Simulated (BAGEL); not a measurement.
**singlet [CH4N2OSi]2+: levels of theory compared**

Wanted: a comparison of 5 runs (HF/6-31G*, B3LYP/6-31G*, B3LYP/cc-pVDZ, PBE0/cc-pVDZ, RI-MP2/cc-pVDZ) of singlet [CH4N2OSi]2+. 

The results are computed with BAGEL 1.2.2.

4 further runs of the same task are left out: 3 that didn't finish, 1 set aside as unsound or not needed.

## 1. The molecule

[CH4N2OSi]2+ has 9 atoms, charge +2, and is taken as a singlet. SMILES of the parent species: `N#C[SiH]([NH2+])O`. The coordinates come from a GFN2-xTB relaxation. This is one conformer, not always the lowest. That shape belongs to the parent species and isn't relaxed for this state.

Bond lengths: N1–C2 1.132 Å, C2–Si3 1.931 Å, Si3–N4 1.710 Å, Si3–O5 1.574 Å, Si3–H6 1.462 Å, N4–H7 1.011 Å, N4–H8 1.012 Å, O5–H9 0.956 Å. Some angles: N1–C2–Si3 178.5°, C2–Si3–N4 101.7°, C2–Si3–O5 103.3°, N4–Si3–O5 119.1°, C2–Si3–H6 101.6°, N4–Si3–H6 113.0°, O5–Si3–H6 114.8°, Si3–N4–H7 123.8°, Si3–N4–H8 125.1°, Si3–O5–H9 142.1°.

## 2. A single-point energy at HF/6-31G(d) (density fitting with qzvpp-jkfit, spherical functions) (run 1)

File hf.json:

```json
{ "bagel": [

{
  "title": "molecule",
  "basis": "6-31gs.json",
  "df_basis": "qzvpp-jkfit",
  "angstrom": true,
  "geometry": [
    { "atom": "N", "xyz": [       2.444090,      -0.683670,       1.342930 ] },
    { "atom": "C", "xyz": [       1.562720,      -0.247900,       0.782400 ] },
    { "atom": "Si", "xyz": [       0.035400,       0.504100,      -0.129650 ] },
    { "atom": "N", "xyz": [      -0.605100,      -0.868720,      -0.921920 ] },
    { "atom": "O", "xyz": [      -0.789340,       1.168750,       1.035220 ] },
    { "atom": "H", "xyz": [       0.673760,       1.447420,      -1.045590 ] },
    { "atom": "H", "xyz": [      -0.118680,      -1.377350,      -1.648240 ] },
    { "atom": "H", "xyz": [      -1.518310,      -1.268530,      -0.746060 ] },
    { "atom": "H", "xyz": [      -1.684540,       1.325910,       1.330900 ] }
  ]
},

{ "title": "hf", "charge": 2 },

{ "title": "print", "file": "orbitals.molden", "orbitals": true }

]}
```

The basis set 6-31G* is read from a file made from the Basis Set Exchange's data (not shown).

Command:

```
$ BAGEL_NUM_THREADS=1 BAGEL hf.json > hf.out
```

Standard output:

```text
* using 1 threads per process

  ===============================================================
  ===============================================================

  *** Geometry ***

  { "atom" : "N", "xyz" : [      4.618661,     -1.291949,      2.537770 ] },
  { "atom" : "C", "xyz" : [      2.953113,     -0.468463,      1.478522 ] },
  { "atom" : "Si", "xyz" : [      0.066896,      0.952611,     -0.245003 ] },
[... 5 lines of this table left out ...]
  { "atom" : "H", "xyz" : [     -3.183319,      2.505607,      2.515037 ] },

  Number of auxiliary basis functions:      506

  Since a DF basis is specified, we compute 2- and 3-index integrals:
    o Being stored without compression. Storage requirement is 0.027 GB

  Number of basis functions:       82
  Number of electrons      :       46

    * METHOD: MOLECULE                             0.24

  *** RHF ***

  === Nuclear Repulsion ===
   211.1172630590

      * DIIS with orbital gradients will be used.

  === RHF iteration (6-31gs.json) ===
      0       -511.42229139          0.02887465           0.07
      1       -511.03265526          0.04520454           0.07
      2       -511.76556177          0.01322473           0.07
[... 43 lines of this table left out ...]
     46       -511.86592828          0.00000001           0.07
    * SCF iteration converged.

    * Permanent dipole moment:
           (    1.997775,     1.518727,     2.601777) a.u.

    * METHOD: HF                                   3.43

    * METHOD: PRINT                                0.01

  ===============================================================
```

Run time: 3.9 s. Hardware: 1 thread of Arm Neoverse V2, shared host; peak memory 0.12 GiB.

## 3. A single-point energy at B3LYP/6-31G(d) (density fitting with qzvpp-jkfit, spherical functions) (run 2)

File dft.json:

```json
{ "bagel" : [

{
  "title" : "molecule",
  "basis" : "6-31gs.json",
  "df_basis" : "qzvpp-jkfit",
  "angstrom" : true,
  "geometry" : [
    { "atom" : "N", "xyz" : [       2.444090,      -0.683670,       1.342930 ] },
    { "atom" : "C", "xyz" : [       1.562720,      -0.247900,       0.782400 ] },
    { "atom" : "Si", "xyz" : [       0.035400,       0.504100,      -0.129650 ] },
    { "atom" : "N", "xyz" : [      -0.605100,      -0.868720,      -0.921920 ] },
    { "atom" : "O", "xyz" : [      -0.789340,       1.168750,       1.035220 ] },
    { "atom" : "H", "xyz" : [       0.673760,       1.447420,      -1.045590 ] },
    { "atom" : "H", "xyz" : [      -0.118680,      -1.377350,      -1.648240 ] },
    { "atom" : "H", "xyz" : [      -1.518310,      -1.268530,      -0.746060 ] },
    { "atom" : "H", "xyz" : [      -1.684540,       1.325910,       1.330900 ] }
  ]
},

{
  "title" : "ks",
  "xc_func" : "b3lyp",
  "charge" : 2
},

{
  "title" : "print",
  "file" : "orbitals.molden",
  "orbitals" : true
}

]}
```

The basis set 6-31G* is read from a file made from the Basis Set Exchange's data (not shown).

Command:

```
$ BAGEL_NUM_THREADS=1 BAGEL dft.json > dft.out
```

Standard output:

```text
* using 1 threads per process

  ===============================================================
  ===============================================================

  *** Geometry ***

  { "atom" : "N", "xyz" : [      4.618661,     -1.291949,      2.537770 ] },
  { "atom" : "C", "xyz" : [      2.953113,     -0.468463,      1.478522 ] },
  { "atom" : "Si", "xyz" : [      0.066896,      0.952611,     -0.245003 ] },
[... 5 lines of this table left out ...]
  { "atom" : "H", "xyz" : [     -3.183319,      2.505607,      2.515037 ] },

  Number of auxiliary basis functions:      506

  Since a DF basis is specified, we compute 2- and 3-index integrals:
    o Being stored without compression. Storage requirement is 0.027 GB

  Number of basis functions:       82
  Number of electrons      :       46

    * METHOD: MOLECULE                             0.24

  *** Kohn-Sham DFT ***

    * Removing 16260 points whose weight is below 1.00e-10
    * Grid points: 117894

  === Nuclear Repulsion ===
   211.1172630590

       - DIIS with orbital gradients will be used.

  === KS iteration (b3lyp / 6-31gs.json) ===
      0       -478.06459262          0.14024363           0.38
      1       -362.70605089          0.22654286           0.36
      2       -450.42207386          0.13074155           0.36
[... 40 lines of this table left out ...]
     43       -513.75429344          0.00000001           0.36
    * SCF iteration converged.

    * Permanent dipole moment:
           (    1.774983,     0.559200,     1.830665) a.u.

    * METHOD: KS                                  16.49

    * METHOD: PRINT                                0.01

  ===============================================================
```

It took 17 s on 1 thread of Arm Neoverse V2, shared host; peak memory 0.46 GiB.

Runs 3 to 4 aren't shown in full; the table further down has their settings and results.

## 4. A single-point energy at RI-MP2/cc-pVDZ (density fitting with qzvpp-jkfit) (run 5)

File input.json:

```json
{ "bagel": [

{
  "title": "molecule",
  "basis": "cc-pvdz.json",
  "df_basis": "qzvpp-jkfit",
  "angstrom": true,
  "geometry": [
    { "atom": "N", "xyz": [       2.444090,      -0.683670,       1.342930 ] },
    { "atom": "C", "xyz": [       1.562720,      -0.247900,       0.782400 ] },
    { "atom": "Si", "xyz": [       0.035400,       0.504100,      -0.129650 ] },
    { "atom": "N", "xyz": [      -0.605100,      -0.868720,      -0.921920 ] },
    { "atom": "O", "xyz": [      -0.789340,       1.168750,       1.035220 ] },
    { "atom": "H", "xyz": [       0.673760,       1.447420,      -1.045590 ] },
    { "atom": "H", "xyz": [      -0.118680,      -1.377350,      -1.648240 ] },
    { "atom": "H", "xyz": [      -1.518310,      -1.268530,      -0.746060 ] },
    { "atom": "H", "xyz": [      -1.684540,       1.325910,       1.330900 ] }
  ]
},

{ "title": "hf", "charge": 2 },

{ "title": "mp2", "charge": 2, "ncore": 9 }

]}
```

The basis set cc-pVDZ is read from a file made from the Basis Set Exchange's data (not shown).

Command:

```
$ BAGEL_NUM_THREADS=1 BAGEL input.json > input.out
```

Standard output:

```text
* using 1 threads per process

  ===============================================================
  ===============================================================

  *** Geometry ***

  { "atom" : "N", "xyz" : [      4.618661,     -1.291949,      2.537770 ] },
  { "atom" : "C", "xyz" : [      2.953113,     -0.468463,      1.478522 ] },
  { "atom" : "Si", "xyz" : [      0.066896,      0.952611,     -0.245003 ] },
[... 5 lines of this table left out ...]
  { "atom" : "H", "xyz" : [     -3.183319,      2.505607,      2.515037 ] },

[... 23 lines left out ...]
    * SCF iteration converged.
[... 1 line left out ...]
    * Permanent dipole moment:
[... 2 lines left out ...]
    * METHOD: HF                                   3.39

  *** RHF ***

  === Nuclear Repulsion ===
   211.1172630590

      * DIIS with orbital gradients will be used.

  === RHF iteration (cc-pvdz.json) ===
      0       -511.89966888          0.00000001           0.09
    * SCF iteration converged.

    * Permanent dipole moment:
           (    2.061285,     1.456004,     2.651135) a.u.

  === DF-MP2 calculation ===

    * freezing 9 orbitals
    * 3-index integral transformation done
    * assembly done

      MP2 correlation energy:   -0.7642630466      0.06

      MP2 total energy:       -512.6639319290

    * METHOD: MP2                                  0.25

  ===============================================================
```

Run time: 4.2 s. Hardware: 1 thread of Arm Neoverse V2, shared host; peak memory 0.14 GiB.

## 5. Overview of the runs

```tsv
run	level	frozen core orbitals	energy (Eh)	HOMO energy (eV)	LUMO energy (eV)	HOMO–LUMO gap (eV)	wall time
1	HF/6-31G* (density fitting with qzvpp-jkfit, spherical functions)	–	-511.865928	-23.66	-17.70	5.96	3.9 s
2	B3LYP/6-31G* (density fitting with qzvpp-jkfit, spherical functions)	–	-513.754293	-21.23	-19.86	1.37	17 s
3	B3LYP/cc-pVDZ (density fitting with qzvpp-jkfit)	–	-513.786803	-21.22	-19.83	1.39	19 s
4	PBE0/cc-pVDZ (density fitting with qzvpp-jkfit)	–	-513.385448	-21.50	-19.76	1.74	18 s
5	RI-MP2/cc-pVDZ (density fitting with qzvpp-jkfit)	9	-512.663932	–	–	–	4.2 s
```

## 6. What came out

| quantity | value |
| --- | --- |
| run 5: total energy | -512.66393 Eh |
| run 5: correlation energy (9 core orbitals frozen) | -764.3 mEh |

**Reading.** Over runs 1, 2, 3, 4 the HOMO–LUMO gap runs from 1.37 eV (B3LYP/6-31G*) to 5.96 eV (HF/6-31G*). Exact exchange widens orbital gaps. Totals of different functionals can't be ranked against each other. All runs together took 62 s, the longest 19 s.
